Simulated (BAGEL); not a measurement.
**AsH2 (SMILES [AsH2]): NEVPT2(7,6)/6-31G(d) (density fitting with cc-pvqz-jkfit, spherical functions)**

Aim: the energy change on altering one bond length of AsH2 at NEVPT2(7,6)/6-31G* (density fitting with cc-pvqz-jkfit, spherical functions), from 2 runs. 

The results are computed with BAGEL 1.2.2.

### Step 1. The molecule

The species is AsH2 (3 atoms), meant as a doublet with charge 0. As SMILES, `[AsH2]`. The shape is that of a PBE0-D4/def2-TZVP optimisation.

Bond lengths: As1–H2 1.526 Å, As1–H3 1.526 Å. Angles: H2–As1–H3 90.7°.

### Step 2. The energy at NEVPT2(7,6)/6-31G(d) (density fitting with cc-pvqz-jkfit, spherical functions)

Input file input.json:

```json
{ "bagel" : [

{
  "title" : "molecule",
  "basis" : "6-31gs.json",
  "df_basis" : "cc-pvqz-jkfit",
  "angstrom" : true,
  "geometry" : [
    { "atom" : "As", "xyz" : [   -0.573310,    0.327430,   -0.274790 ] },
    { "atom" : "H", "xyz" : [    0.680410,    0.795730,    0.459110 ] },
    { "atom" : "H", "xyz" : [   -0.107090,   -1.123160,   -0.184320 ] }
  ]
},
{ "title" : "hf", "charge" : 1 },
{ "title" : "casscf", "nstate" : 1, "nact" : 6, "nclosed" : 14, "nspin" : 1, "maxiter" : 200, "natocc" : true },
{ "title" : "nevpt2", "nstate" : 1, "nact" : 6, "nclosed" : 14, "nspin" : 1, "maxiter" : 200, "natocc" : true, "ncore" : 9 },
{ "title" : "print", "file" : "orbitals.molden", "orbitals" : true }

]}
```

The basis set 6-31G* is read from a file made from the Basis Set Exchange's data (not shown).

The run is started by

```sh
$ BAGEL_NUM_THREADS=1 BAGEL input.json > input.out
```

Output:

```text
* using 1 threads per process

  ===============================================================
  ===============================================================

  *** Geometry ***

  { "atom" : "As", "xyz" : [     -1.083399,      0.618753,     -0.519278 ] },
  { "atom" : "H", "xyz" : [      1.285789,      1.503712,      0.867592 ] },
  { "atom" : "H", "xyz" : [     -0.202371,     -2.122465,     -0.348314 ] },

  Number of auxiliary basis functions:      320

  Since a DF basis is specified, we compute 2- and 3-index integrals:
    o Being stored without compression. Storage requirement is 0.003 GB

  Number of basis functions:       36
  Number of electrons      :       35

    * METHOD: MOLECULE                             0.10

  *** RHF ***

  === Nuclear Repulsion ===
    23.1255172397

      * DIIS with orbital gradients will be used.

  === RHF iteration (6-31gs.json) ===
      0      -2234.68384062          0.00974294           0.03
      1      -2234.71164815          0.00233770           0.03
      2      -2234.71284260          0.00053284           0.03
      3      -2234.71288800          0.00021298           0.02
      4      -2234.71289447          0.00004699           0.02
      5      -2234.71289513          0.00000451           0.01
      6      -2234.71289514          0.00000068           0.01
      7      -2234.71289514          0.00000007           0.01
      8      -2234.71289514          0.00000002           0.01
      9      -2234.71289514          0.00000000           0.01
    * SCF iteration converged.

    * Permanent dipole moment:
           (   -0.323749,     0.184896,    -0.155174) a.u.

    * METHOD: HF                                   0.38

  ---------------------------
      CASSCF calculation
  ---------------------------

    * nstate   :      1
    * nclosed  :     14
    * nact     :      6
    * nvirt    :     16
  === CASSCF iteration (6-31gs.json) ===

    * Using the second-order algorithm

      0  0     -2235.03877251     1.75e-02      0.01

      1  0     -2235.07079506     2.47e-03      0.07

      2  0     -2235.07394966     3.41e-04      0.06

      3  0     -2235.07412825     1.44e-04      0.07

      4  0     -2235.07416224     7.15e-05      0.06

      5  0     -2235.07416893     3.46e-05      0.06

      6  0     -2235.07417025     1.62e-05      0.06

      7  0     -2235.07417051     7.46e-06      0.07

      8  0     -2235.07417057     3.39e-06      0.06

      9  0     -2235.07417058     1.53e-06      0.07

     10  0     -2235.07417058     6.91e-07      0.06

     11  0     -2235.07417058     3.11e-07      0.06

     12  0     -2235.07417058     1.40e-07      0.06

     13  0     -2235.07417058     6.27e-08      0.08

     14  0     -2235.07417058     2.82e-08      0.06

     15  0     -2235.07417058     1.27e-08      0.07

     16  0     -2235.07417058     5.71e-09      0.06

    * Second-order optimization converged. *

     guess   0:   closed 111...               open ...1..

  === FCI iteration ===

      0  0     -2235.03623831     1.19e-02      0.00
      1  0     -2235.07298872     2.54e-03      0.00
      2  0     -2235.07412586     4.30e-04      0.00
      3  0     -2235.07416624     1.34e-04      0.00
      4  0     -2235.07417035     3.26e-05      0.00
      5  0     -2235.07417057     7.83e-06      0.00
      6  0     -2235.07417058     1.83e-06      0.00
      7  0     -2235.07417058     3.17e-07      0.00
      8  0     -2235.07417058     6.46e-08      0.00
      9  0     -2235.07417058     1.32e-08      0.00
     10  0     -2235.07417058     3.02e-09      0.00
     11  0     -2235.07417058     5.98e-10      0.00
     12  0     -2235.07417058     1.11e-10      0.00
     13  0 *   -2235.07417058     1.81e-11      0.00

     * ci vector, state   0, <S^2> = 0.7500
       222a..    -0.9823669585
       22.a2.    -0.0791030466
       2ababa    -0.0574140979
       2.2a.2    -0.0569859161
       2baaab    -0.0568995526
       22.a.2    -0.0563332392
       2baaba    -0.0553053405
       2.2a2.    -0.0552286226
       2abaab    -0.0540056879

    * METHOD: CASSCF                               1.10

    * freezing 9 orbitals

  === DF-NEVPT2 calculation ===

    * 3-index integral transformation done
    * assembly done

      NEVPT2 correlation energy:   -0.2113222181      0.01

          (+0)     -0.1439778787
          (+0)'    -0.0031703710
          (+1)     -0.0022234259
          (+1)'    -0.0003504106
          (+2)     -0.0001061461
          (-1)     -0.0052904258
          (-1)'    -0.0314070374
          (-2)     -0.0247965225

      NEVPT2 total energy:       -2235.2854927965

    * METHOD: NEVPT2                               0.36

    * METHOD: PRINT                                0.01

  ===============================================================
```

Wall time 2.5 s (1 thread of AMD EPYC 7R43 (Zen 3), shared host); peak memory 0.14 GiB.

### Step 3. The distorted shape, same level

Input file input.json:

```json
{ "bagel" : [

{
  "title" : "molecule",
  "basis" : "6-31gs.json",
  "df_basis" : "cc-pvqz-jkfit",
  "angstrom" : true,
  "geometry" : [
    { "atom" : "As", "xyz" : [   -1.576269,   -0.047204,   -0.861900 ] },
    { "atom" : "H", "xyz" : [    0.680410,    0.795730,    0.459110 ] },
    { "atom" : "H", "xyz" : [   -1.110049,   -1.497794,   -0.771430 ] }
  ]
},
{
  "title" : "hf",
  "charge" : 1
},
{
  "title" : "casscf",
  "nstate" : 1,
  "nact" : 6,
  "nclosed" : 14,
  "charge" : 0,
  "nspin" : 1,
  "maxiter" : 200,
  "natocc" : true
},
{
  "title" : "nevpt2",
  "nstate" : 1,
  "nact" : 6,
  "nclosed" : 14,
  "charge" : 0,
  "nspin" : 1,
  "maxiter" : 200,
  "natocc" : true,
  "ncore" : 9
},
{
  "title" : "print",
  "file" : "orbitals.molden",
  "orbitals" : true
}

]}
```

The basis set 6-31G* is read from a file made from the Basis Set Exchange's data (not shown).

The run is started by

```sh
$ BAGEL_NUM_THREADS=1 BAGEL input.json > input.out
```

Output:

```text
* using 1 threads per process

  ===============================================================
  ===============================================================

  *** Geometry ***

  { "atom" : "As", "xyz" : [     -2.978717,     -0.089203,     -1.628755 ] },
  { "atom" : "H", "xyz" : [      1.285789,      1.503712,      0.867592 ] },
  { "atom" : "H", "xyz" : [     -2.097689,     -2.830420,     -1.457791 ] },

  Number of auxiliary basis functions:      320

  Since a DF basis is specified, we compute 2- and 3-index integrals:
    o Being stored without compression. Storage requirement is 0.003 GB

  Number of basis functions:       36
  Number of electrons      :       35

    * METHOD: MOLECULE                             0.12

  *** RHF ***

  === Nuclear Repulsion ===
    17.9645308835

      * DIIS with orbital gradients will be used.

  === RHF iteration (6-31gs.json) ===
      0      -2234.53983821          0.00919153           0.02
      1      -2234.56546636          0.00361124           0.02
      2      -2234.56815423          0.00125935           0.02
      3      -2234.56843951          0.00039261           0.02
      4      -2234.56847554          0.00009573           0.02
      5      -2234.56847950          0.00002701           0.02
      6      -2234.56847992          0.00000686           0.02
      7      -2234.56847994          0.00000119           0.02
      8      -2234.56847994          0.00000044           0.01
      9      -2234.56847994          0.00000013           0.01
     10      -2234.56847994          0.00000004           0.01
     11      -2234.56847994          0.00000001           0.01
    * SCF iteration converged.

    * Permanent dipole moment:
           (   -0.719524,     0.056788,    -0.384637) a.u.

    * METHOD: HF                                   0.33

  ---------------------------
      CASSCF calculation
  ---------------------------

    * nstate   :      1
    * nclosed  :     14
    * nact     :      6
    * nvirt    :     16
  === CASSCF iteration (6-31gs.json) ===

    * Using the second-order algorithm

      0  0     -2234.96510925     1.55e-02      0.01

      1  0     -2234.99247231     1.56e-03      0.07

      2  0     -2234.99355093     2.42e-04      0.06

      3  0     -2234.99363505     1.07e-04      0.07

      4  0     -2234.99365634     5.44e-05      0.06

      5  0     -2234.99366146     2.75e-05      0.07

      6  0     -2234.99366266     1.37e-05      0.06

      7  0     -2234.99366294     6.67e-06      0.07

      8  0     -2234.99366300     3.23e-06      0.06

      9  0     -2234.99366302     1.55e-06      0.07

     10  0     -2234.99366302     7.45e-07      0.06

     11  0     -2234.99366302     3.56e-07      0.07

     12  0     -2234.99366302     1.70e-07      0.07

     13  0     -2234.99366302     8.14e-08      0.08

     14  0     -2234.99366302     3.89e-08      0.06

     15  0     -2234.99366302     1.86e-08      0.07

     16  0     -2234.99366302     8.89e-09      0.06

    * Second-order optimization converged. *

     guess   0:   closed 111...               open ...1..

  === FCI iteration ===

      0  0     -2234.89083902     1.27e-02      0.00
      1  0     -2234.98173405     5.40e-03      0.00
      2  0     -2234.99038902     2.47e-03      0.00
      3  0     -2234.99286512     1.07e-03      0.00
      4  0     -2234.99347768     6.58e-04      0.00
      5  0     -2234.99364848     2.22e-04      0.00
      6  0     -2234.99366161     6.32e-05      0.00
      7  0     -2234.99366283     2.14e-05      0.00
      8  0     -2234.99366299     7.97e-06      0.00
      9  0     -2234.99366302     3.20e-06      0.00
     10  0     -2234.99366302     1.19e-06      0.00
     11  0     -2234.99366302     4.68e-07      0.00
     12  0     -2234.99366302     1.60e-07      0.00
     13  0     -2234.99366302     6.25e-08      0.00
     14  0     -2234.99366302     2.46e-08      0.00
     15  0     -2234.99366302     8.53e-09      0.00
     16  0     -2234.99366302     1.90e-09      0.00
     17  0     -2234.99366302     5.20e-10      0.00
     18  0     -2234.99366302     1.09e-10      0.00
     19  0 *   -2234.99366302     2.25e-11      0.00

     * ci vector, state   0, <S^2> = 0.7500
       222a..    -0.8472771438
       22.a2.    -0.4231256046
       22aba.    -0.2342663875
       22baa.    -0.1173158320
       22aab.    -0.1169505555
       2.2a.2    -0.1032200727
       2..a22    -0.0516437570

    * METHOD: CASSCF                               1.12

    * freezing 9 orbitals

  === DF-NEVPT2 calculation ===

    * 3-index integral transformation done
    * assembly done

      NEVPT2 correlation energy:   -0.2099340926      0.01

          (+0)     -0.1447527656
          (+0)'    -0.0027214500
          (+1)     -0.0016373189
          (+1)'    -0.0002549028
          (+2)     -0.0000782105
          (-1)     -0.0053048236
          (-1)'    -0.0325258563
          (-2)     -0.0226587649

      NEVPT2 total energy:       -2235.2035971133

    * METHOD: NEVPT2                               0.32

    * METHOD: PRINT                                0.01

  ===============================================================
```

It took 2.6 s on 1 thread of AMD EPYC 7R43 (Zen 3), shared host; peak memory 0.14 GiB.

### Step 4. Summary of results

Level: NEVPT2(7,6)/6-31G* (density fitting with cc-pvqz-jkfit, spherical functions), 9 core orbitals frozen.

| quantity | value |
| --- | --- |
| first shape: total energy | -2235.28549 Eh |
| distorted shape: total energy | -2235.20360 Eh |
| energy change with the As1–H2 bond stretched from 1.526 to 2.747 Å | 2.228 eV |

In words: With the As1–H2 bond stretched from 1.526 to 2.747 Å the energy rises by 2.23 eV (215 kJ/mol). The first shape isn't relaxed at this level, so the change isn't measured from a minimum. 
